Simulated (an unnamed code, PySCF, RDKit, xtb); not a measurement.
# Solving C2H7BMg, step by step, part 3 of 3

Only the formula C2H7BMg is given. Aim: find the structure of lowest free energy at 298.15 K, then its properties.

xtb, the unnamed code and PySCF; isolated molecules. The steps go on from the part before.

## Step 12: c620a at CCSD(T)/def2-SVP

The input, input.yaml:

```yaml
crystal:
  periodic: [false, false, false]
  atoms:
    - {symbol: C, position_ang: [-1.867959, -1.580451, 1.108291]}
    - {symbol: C, position_ang: [0.195578, 1.601300, -0.906195]}
    - {symbol: B, position_ang: [-0.568737, -2.175162, 1.547869]}
    - {symbol: Mg, position_ang: [-0.649931, -0.019494, 0.127220]}
    - {symbol: H, position_ang: [-2.496821, -0.975443, 1.792824]}
    - {symbol: H, position_ang: [-2.438907, -1.989215, 0.249758]}
    - {symbol: H, position_ang: [0.047745, -2.942220, 0.820345]}
    - {symbol: H, position_ang: [-0.018288, -1.792068, 2.571510]}
    - {symbol: H, position_ang: [1.103737, 1.984047, -0.393148]}
    - {symbol: H, position_ang: [0.496931, 1.317690, -1.937510]}
    - {symbol: H, position_ang: [-0.515580, 2.450416, -0.994200]}
basis:
  gaussian: {orbitals: def2-SVP}
correlation: {method: ccsd_t, frozen_orbitals: {C: 1, B: 1, H: 0, Mg: 1}}
total_charge: 0
```

Run with:

```console
$ dft run input.yaml --threads 2 --pin off --max-ram 4350MiB --events-out events.jsonl --progress --plain --runs-dir runs
```

Log, shortened:

```text
Warning: RAYON_NUM_THREADS=2 ignored (pool sized by the plan → 2); use --threads N
Functional definition: HF
  name "HF"
[...]
946 factors; integrals over basis functions are off by at most 1.1e-3 eV
[...]
mean field -8270.35333954 eV, -303.9298793813 hartree, gradient 5.2e-6 eV, S^2 0.000000; 0 other end points of the search recorded, 0 dependent functions left out
4 core orbitals not correlated: weight in the atoms' cores, before any rotation towards them, 1.000 or more for the frozen orbitals, at most 0.000 for the correlated occupied ones
reference -8270.35333954 eV, -303.9298793813 hartree; 14, 14 occupied and 77, 77 virtual orbitals, 946 factors
second order -11.65759242 eV of doubles, -0.00000000 eV of singles
cycle   1  -12.56203472 eV  change   -9.0e-1 eV  update   8.1e-2
[...]
cycle   9  -12.99645380 eV  change    1.3e-5 eV  update   3.0e-5
perturbative correction -0.40990240 eV, -0.0150636352 hartree
Total energy: -8283.75969574 eV, -304.4225538844 hartree
```

Run time: 6.3 s. Hardware: 2 threads of Arm Neoverse V1, shared host.

## Step 13: Putting it together

Energies in kcal/mol from c620a; G adds the thermal terms to the CCSD(T)/def2-SVP + MP2/def2-TZVPP - MP2/def2-SVP energy. The columns left of the relaxed level are at the tight-binding geometries, except for labels with r, relaxed at the screening level.

| label | SMILES | spin | r2SCAN-D4/def2-SVP | BLYP-D3(BJ)/def2-SVP | HF/def2-SVP | MP2/def2-SVP | CCSD(T)/def2-SVP + MP2/def2-TZVPP - MP2/def2-SVP | G | share at equilibrium | T1 |
| --- | --- | --- | --- | --- | --- | --- | --- | --- | --- | --- |
| c620a | [CH3][Mg]1[BH2][CH2]1 ‡ | singlet | 0.0 | 0.0 | 0.0 | 0.0 | 0.0 | 0.0 | 78.1 % | 0.011 |
| c770ar | [CH3][BH]1[CH2][MgH]1 ‡ | singlet | -11.9 | -3.3 | -5.7 | -3.0 | -1.6 | 0.8 | 21.9 % | 0.010 |
| c507a | [CH2]1[BH2]2[MgH][CH2]12 ‡ | singlet | -4.2 | 4.5 | 7.6 | 0.7 | 3.7 | 8.3 | < 0.1 % | 0.008 |

‡ marks the bonded skeleton alone, with all bonds drawn single: no Lewis structure was assigned that passes a check against the bond lengths.

Bond lengths: C1–B3 1.495 Å, C1–Mg4 2.210 Å, C2–Mg4 2.100 Å, C1–H5 1.109 Å, C1–H6 1.109 Å, B3–H7 1.224 Å, B3–H8 1.224 Å, C2–H9 1.111 Å, C2–H10 1.111 Å, C2–H11 1.111 Å. Some angles: B3–C1–Mg4 86.1°, C1–Mg4–C2 170.3°, C1–B3–H7 120.8°, C1–B3–H8 120.8°, B3–C1–H5 121.9°, B3–C1–H6 121.9°, Mg4–C1–H5 101.6°, Mg4–C1–H6 101.6°, Mg4–C2–H9 111.6°, Mg4–C2–H10 111.6°.

```xyz
11

C    -1.8680   -1.5805    1.1083
C     0.1956    1.6013   -0.9062
B    -0.5687   -2.1752    1.5479
Mg   -0.6499   -0.0195    0.1272
H    -2.4968   -0.9754    1.7928
H    -2.4389   -1.9892    0.2498
H     0.0477   -2.9422    0.8203
H    -0.0183   -1.7921    2.5715
H     1.1037    1.9840   -0.3931
H     0.4969    1.3177   -1.9375
H    -0.5156    2.4504   -0.9942
```

‡ marks the bonded skeleton alone, with all bonds drawn single: no Lewis structure was assigned that passes a check against the bond lengths.

## Step 14: Density, orbitals and dipole (PBE0/def2-TZVPD)

Edit input.yaml of step 12 so:

```diff
@@ -15,4 +15,4 @@
 basis:
-  gaussian: {orbitals: def2-SVP}
-correlation: {method: ccsd_t, frozen_orbitals: {C: 1, B: 1, H: 0, Mg: 1}}
-total_charge: 0
+  gaussian: {orbitals: def2-TZVPD}
+hamiltonian: {xc: {name: PBE0}}
+output: {forces: true, orbitals: {seedname: orbitals}}
```

Run with:

```console
$ dft run input.yaml --threads 2 --pin off --max-ram 4350MiB --events-out events.jsonl --progress --plain --runs-dir runs
```

Log, shortened:

```text
Warning: RAYON_NUM_THREADS=2 ignored (pool sized by the plan → 2); use --threads N
Functional definition: PBE0
  name "PBE0"
[...]
1178 factors; their error is unknown
[...]
mean field -8302.85547187 eV, -305.1243107135 hartree, gradient 1.3e-5 eV, S^2 0.000000; 0 other end points of the search recorded, 0 dependent functions left out
[...]
reference -8302.85552561 eV, -305.1243126885 hartree; 18, 18 occupied and 191, 191 virtual orbitals, 1178 factors
[...]
Atom 6 at     0.047745    -2.942220     0.820345 Å, force    -0.192225     0.222966     0.212853 eV/Å
Atom 7 at    -0.018288    -1.792068     2.571510 Å, force    -0.172700    -0.113163    -0.298483 eV/Å
Atom 8 at     1.103737     1.984047    -0.393148 Å, force    -0.427412    -0.174395    -0.244626 eV/Å
Atom 9 at     0.496931     1.317690    -1.937510 Å, force    -0.140135     0.139633     0.486148 eV/Å
Atom 10 at    -0.515580     2.450416    -0.994200 Å, force     0.339525    -0.392160     0.038988 eV/Å
Dipole moment:    -0.171330     0.287560    -0.195808 e Å
```

Run time: 5.7 s. Hardware: 2 threads of Arm Neoverse V1, shared host.

## Step 15: Frequencies after a tight-binding relaxation (GFN2-xTB)

The input, start.xyz:

```xyz
11
c620a
C     -1.867959    -1.580451     1.108291
C      0.195578     1.601300    -0.906195
B     -0.568737    -2.175162     1.547869
Mg    -0.649931    -0.019494     0.127220
H     -2.496821    -0.975443     1.792824
H     -2.438907    -1.989215     0.249758
H      0.047745    -2.942220     0.820345
H     -0.018288    -1.792068     2.571510
H      1.103737     1.984047    -0.393148
H      0.496931     1.317690    -1.937510
H     -0.515580     2.450416    -0.994200
```

Run with:

```console
$ xtb start.xyz --gfn 2 --ohess tight
```

Log, shortened:

```text
[...]
         ::                     SUMMARY                     ::
         :::::::::::::::::::::::::::::::::::::::::::::::::::::
         :: total energy              -9.556806606641 Eh    ::
         :: gradient norm              0.000488543171 Eh/a0 ::
         :: HOMO-LUMO gap              2.601135063664 eV    ::
         ::.................................................::
         :: SCC energy                -9.689666060323 Eh    ::
         :: -> isotropic ES            0.056454079384 Eh    ::
         :: -> anisotropic ES          0.007628239703 Eh    ::
         :: -> anisotropic XC          0.004076097097 Eh    ::
         :: -> dispersion             -0.004547361886 Eh    ::
         :: repulsion energy           0.132859453682 Eh    ::
         :: add. restraining           0.000000000000 Eh    ::
         :: total charge              -0.000000000000 e     ::
         :::::::::::::::::::::::::::::::::::::::::::::::::::::
[...]
          | TOTAL ENERGY               -9.556806606629 Eh   |
          | TOTAL ENTHALPY             -9.470100999048 Eh   |
          | TOTAL FREE ENERGY          -9.510681597689 Eh   |
          | GRADIENT NORM               0.000488600444 Eh/α |
[...]
```

## Step 16: Electronic excitations (TD-B3LYP/def2-SVPD)

An in-house driver calls PySCF's response routines at TD-B3LYP/def2-SVPD; it has no typed input.

Log:

```text
coarse grid: 9224 points
cycle   1  E = -305.0829200386  dE = -7.827e-02  |g| = 5.750e-01  |ddm| = 3.770e+00
cycle   2  E = -304.9931918283  dE =  8.973e-02  |g| = 7.840e-01  |ddm| = 1.916e+00
cycle   3  E = -305.1845310499  dE = -1.913e-01  |g| = 4.727e-02  |ddm| = 1.143e+00
cycle   4  E = -305.1850613663  dE = -5.303e-04  |g| = 2.751e-02  |ddm| = 1.168e-01
cycle   5  E = -305.1853294287  dE = -2.681e-04  |g| = 3.448e-03  |ddm| = 3.988e-02
cycle   6  E = -305.1853315128  dE = -2.084e-06  |g| = 2.112e-03  |ddm| = 6.634e-03
final grid: 82760 points
cycle   7  E = -305.2244913474  dE = -1.628e-05  |g| = 4.131e-03  |ddm| = 4.590e-02
cycle   8  E = -305.2244848060  dE =  6.541e-06  |g| = 6.312e-03  |ddm| = 1.268e-02
cycle   9  E = -305.2244962455  dE = -1.144e-05  |g| = 2.471e-04  |ddm| = 7.385e-03
cycle  10  E = -305.2244962560  dE = -1.042e-08  |g| = 1.505e-04  |ddm| = 4.441e-04
cycle  11  E = -305.2244962623  dE = -6.380e-09  |g| = 3.260e-05  |ddm| = 2.089e-04
cycle  12  E = -305.2244962627  dE = -3.629e-10  |g| = 5.313e-06  |ddm| = 6.095e-05
converged SCF energy = -305.2244962627

Static polarisability (au): isotropic 73.043, principal 59.949 68.541 90.638

Singlet excitations
state   eV       nm        f      main configurations
  1   4.6503    266.6   0.01138   H->L 0.96
  2   5.2513    236.1   0.00102   H->L+2 0.99
  3   5.3425    232.1   0.41183   H->L+1 0.95
  4   5.8196    213.0   0.00038   H-2->L 0.97
  5   6.0489    205.0   0.12918   H-1->L 0.85
  6   6.2010    199.9   0.00642   H-1->L+1 0.76, H->L+3 0.14
  7   6.3912    194.0   0.03391   H->L+3 0.75, H-1->L+1 0.17
  8   6.4743    191.5   0.00000   H-2->L+1 0.98

Triplet excitations (Tamm-Dancoff, eV): 3.9262 4.3868 5.1017
```

The roots found:

```csv
excited state,energy (eV),strength
1,4.650,0.0114
2,5.251,0.0010
3,5.343,0.4118
4,5.820,0.0004
5,6.049,0.1292
6,6.201,0.0064
7,6.391,0.0339
8,6.474,0.0000
```

## Step 17: NMR shieldings (GIAO PBE0/pcSseg-1)

An in-house driver calls PySCF's response routines at GIAO PBE0/pcSseg-1; it has no typed input.

Log:

```text
coarse grid: 9224 points
cycle   1  E = -304.9496220721  dE = -5.902e-02  |g| = 5.283e-01  |ddm| = 2.813e+00
cycle   2  E = -304.9122864120  dE =  3.734e-02  |g| = 6.432e-01  |ddm| = 1.047e+00
cycle   3  E = -305.0328920101  dE = -1.206e-01  |g| = 4.240e-02  |ddm| = 5.872e-01
cycle   4  E = -305.0333654531  dE = -4.734e-04  |g| = 1.985e-02  |ddm| = 6.508e-02
cycle   5  E = -305.0334927841  dE = -1.273e-04  |g| = 3.452e-03  |ddm| = 2.014e-02
cycle   6  E = -305.0334954718  dE = -2.688e-06  |g| = 1.429e-03  |ddm| = 3.852e-03
final grid: 82760 points
cycle   7  E = -305.0579926057  dE = -1.276e-05  |g| = 6.194e-03  |ddm| = 1.278e-02
cycle   8  E = -305.0579869386  dE =  5.667e-06  |g| = 7.647e-03  |ddm| = 1.063e-02
cycle   9  E = -305.0580023907  dE = -1.545e-05  |g| = 5.141e-04  |ddm| = 6.041e-03
cycle  10  E = -305.0580024603  dE = -6.953e-08  |g| = 1.140e-04  |ddm| = 5.590e-04
cycle  11  E = -305.0580024644  dE = -4.172e-09  |g| = 2.257e-05  |ddm| = 1.321e-04
cycle  12  E = -305.0580024646  dE = -1.188e-10  |g| = 5.953e-06  |ddm| = 2.252e-05
converged SCF energy = -305.0580024646

GIAO shielding tensors (ppm)
atom      isotropic    diamagn.    paramagn.     s11        s22        s33       span
  0 C      102.845     259.406    -156.561    -10.582    132.694    186.423    197.005
  1 C      202.230     252.080     -49.850    197.146    201.958    207.586     10.440
  2 B       52.598     193.615    -141.017    -22.560     45.714    134.641    157.201
  3 Mg     412.411     715.392    -302.981    236.284    293.619    707.330    471.046
  4 H       27.239      31.149      -3.910     23.911     26.638     31.167      7.256
  5 H       27.240      31.329      -4.089     23.920     26.631     31.169      7.249
  6 H       25.285      29.246      -3.960     20.734     26.271     28.851      8.117
  7 H       25.283      29.187      -3.905     20.728     26.275     28.845      8.116
  8 H       31.939      30.429       1.511     27.692     28.576     39.550     11.858
  9 H       31.849      30.347       1.502     27.668     28.547     39.332     11.664
 10 H       31.971      30.002       1.969     27.790     28.529     39.593     11.804
```

Isotropic shieldings (absolute, not shifts):

| atoms | shielding (ppm) |
| --- | --- |
| C1 | 102.8 |
| C2 | 202.2 |
| B3 | 52.6 |
| Mg4 | 412.4 |
| H5 | 27.24 |
| H6 | 27.24 |
| H7 | 25.29 |
| H8 | 25.28 |
| H9 | 31.94 |
| H10 | 31.85 |
| H11 | 31.97 |

## Step 18: The cation at the same geometry (PBE0/def2-TZVPD)

Edit input.yaml of step 14 so:

```diff
@@ -16,3 +16,4 @@
   gaussian: {orbitals: def2-TZVPD}
+magnetization: {spin_polarized: true, initial_magnetization: 1}
 hamiltonian: {xc: {name: PBE0}}
-output: {forces: true, orbitals: {seedname: orbitals}}
+total_charge: 1
```

Run with:

```console
$ dft run input.yaml --threads 2 --pin off --max-ram 4350MiB --events-out events.jsonl --progress --plain --runs-dir runs
```

Log, shortened:

```text
Warning: RAYON_NUM_THREADS=2 ignored (pool sized by the plan → 2); use --threads N
[... 2 set-up lines as earlier in the session ...]
[...]
1178 factors; their error is unknown
[...]
mean field -8294.08762888 eV, -304.8020984268 hartree, gradient 2.2e-5 eV, S^2 0.779348; 0 other end points of the search recorded, 0 dependent functions left out
reference -8294.08768061 eV, -304.8021003280 hartree; 18, 17 occupied and 191, 192 virtual orbitals, 1178 factors
Total energy: -8294.08768061 eV, -304.8021003280 hartree
```

It took 7.8 s on 2 threads of Arm Neoverse V1, shared host; peak memory 0.55 GiB.

Difference from the parent: 8.77 eV.

## Step 19: The anion at the same geometry (PBE0/def2-TZVPD)

Edit input.yaml of step 18 so:

```diff
@@ -15,5 +15,11 @@
 basis:
-  gaussian: {orbitals: def2-TZVPD}
-magnetization: {spin_polarized: true, initial_magnetization: 1}
-hamiltonian: {xc: {name: PBE0}}
-total_charge: 1
+  gaussian:
+    orbitals: def2-TZVPD
+total_charge: -1
+magnetization:
+  spin_polarized: true
+  initial_magnetization: 1
+hamiltonian:
+  xc: pbe0
+scf:
+  lower_state_search: off
```

Run with:

```console
$ dft run input.yaml --threads 2 --pin off --max-ram 4350MiB --events-out events.jsonl --progress --plain --runs-dir runs
```

Log, shortened:

```text
Warning: RAYON_NUM_THREADS=2 ignored (pool sized by the plan → 2); use --threads N
[... 2 set-up lines as earlier in the session ...]
[...]
1178 factors; their error is unknown
[...]
mean field -8302.69383644 eV, -305.1183707213 hartree, gradient 4.5e-6 eV, S^2 0.754322; 0 other end points of the search recorded, 0 dependent functions left out
reference -8302.69389147 eV, -305.1183727433 hartree; 19, 18 occupied and 190, 191 virtual orbitals, 1178 factors
Total energy: -8302.69389147 eV, -305.1183727433 hartree
Checks for a lower state left out: stability, starts, cluster_reference, orbital_swaps, neighbouring_geometries, increment
```

It took 8.7 s on 2 threads of Arm Neoverse V1, shared host.

Parent less the species with the added electron: -0.16 eV. The extra electron isn't bound at this geometry, so the number measures the basis, not the molecule.

## Step 20: The triplet at the same geometry (PBE0/def2-TZVPD)

Edit input.yaml of step 19 so:

```diff
@@ -15,11 +15,4 @@
 basis:
-  gaussian:
-    orbitals: def2-TZVPD
-total_charge: -1
-magnetization:
-  spin_polarized: true
-  initial_magnetization: 1
-hamiltonian:
-  xc: pbe0
-scf:
-  lower_state_search: off
+  gaussian: {orbitals: def2-TZVPD}
+magnetization: {spin_polarized: true, initial_magnetization: 2}
+hamiltonian: {xc: {name: PBE0}}
```

Run with:

```console
$ dft run input.yaml --threads 2 --pin off --max-ram 4350MiB --events-out events.jsonl --progress --plain --runs-dir runs
```

Log, shortened:

```text
Warning: RAYON_NUM_THREADS=2 ignored (pool sized by the plan → 2); use --threads N
[... 2 set-up lines as earlier in the session ...]
[...]
1178 factors; their error is unknown
[...]
mean field -8299.00351457 eV, -304.9827538938 hartree, gradient 9.1e-6 eV, S^2 2.012503; 4 other end points of the search recorded, 0 dependent functions left out
reference -8299.00357291 eV, -304.9827560376 hartree; 19, 17 occupied and 190, 192 virtual orbitals, 1178 factors
Total energy: -8299.00357291 eV, -304.9827560376 hartree
```

Run time: 13 s. Hardware: 2 threads of Arm Neoverse V1, shared host; peak memory 0.56 GiB.

It lies 3.85 eV above the singlet.

## Step 21: Outcome

The summary covers parts 1 to 3.

| quantity | value |
| --- | --- |
| lowest structure found | [CH3][Mg]1[BH2][CH2]1 ‡, singlet, C1 |
| next finalist | [CH3][BH]1[CH2][MgH]1 ‡, singlet, 0.8 kcal/mol higher in G |
| share at equilibrium, among the finalists | 78.1 % |
| funnel | 42 starts, 19 minima at GFN2-xTB, 18 screening runs, 2 rescued, 6 relaxed, 3 ranked |
| harmonic wavenumbers, lowest and highest (BLYP-D3(BJ)/def2-SVP) | 2 and 3044 cm⁻¹ |
| rotational constants, same geometry | 0.62, 0.08228, 0.07629 cm⁻¹ |
| dipole moment (PBE0/def2-TZVPD) | 1.86 D |
| HOMO energy (PBE0/def2-TZVPD) | -6.94 eV |
| LUMO energy (PBE0/def2-TZVPD) | -1.08 eV |
| HOMO–LUMO gap (PBE0/def2-TZVPD) | 5.86 eV |
| lowest excitation (TD-B3LYP/def2-SVPD) | 4.65 eV (f = 0.011) |
| strongest of the states computed, same level | 5.34 eV (f = 0.412) |
| lowest triplet excitation, same level, Tamm-Dancoff | 3.93 eV |
| vertical ionisation energy | 8.77 eV |
| vertical electron affinity | -0.16 eV (unbound: the value depends on the basis) |
| vertical triplet less singlet | +3.85 eV |

**Reading.** The search ends on `[CH3][Mg]1[BH2][CH2]1` ‡. Its margin of 0.8 kcal/mol is inside the likely error of CCSD(T)/def2-SVP + MP2/def2-TZVPP - MP2/def2-SVP with harmonic terms (about 1.5 kcal/mol), so the order of the first two is not settled. The thermal terms turn the order: in electronic energy alone `[CH3][BH]1[CH2][MgH]1` ‡ is lowest. With modes this soft, harmonic terms can't settle so small a difference. r2SCAN-D4/def2-SVP, BLYP-D3(BJ)/def2-SVP, HF/def2-SVP and MP2/def2-SVP favour the singlet [CH3][BH]1[CH2][MgH]1 ‡. Lowest found is not proven lowest: the search is finite, and each finalist counts with one conformer. Patterns outside the rules of the enumeration were met only by chance. Bonds to the alkali or alkaline-earth atom are largely ionic, and its place along soft bends is ill-defined.

‡ marks the bonded skeleton alone, with all bonds drawn single: no Lewis structure was assigned that passes a check against the bond lengths.
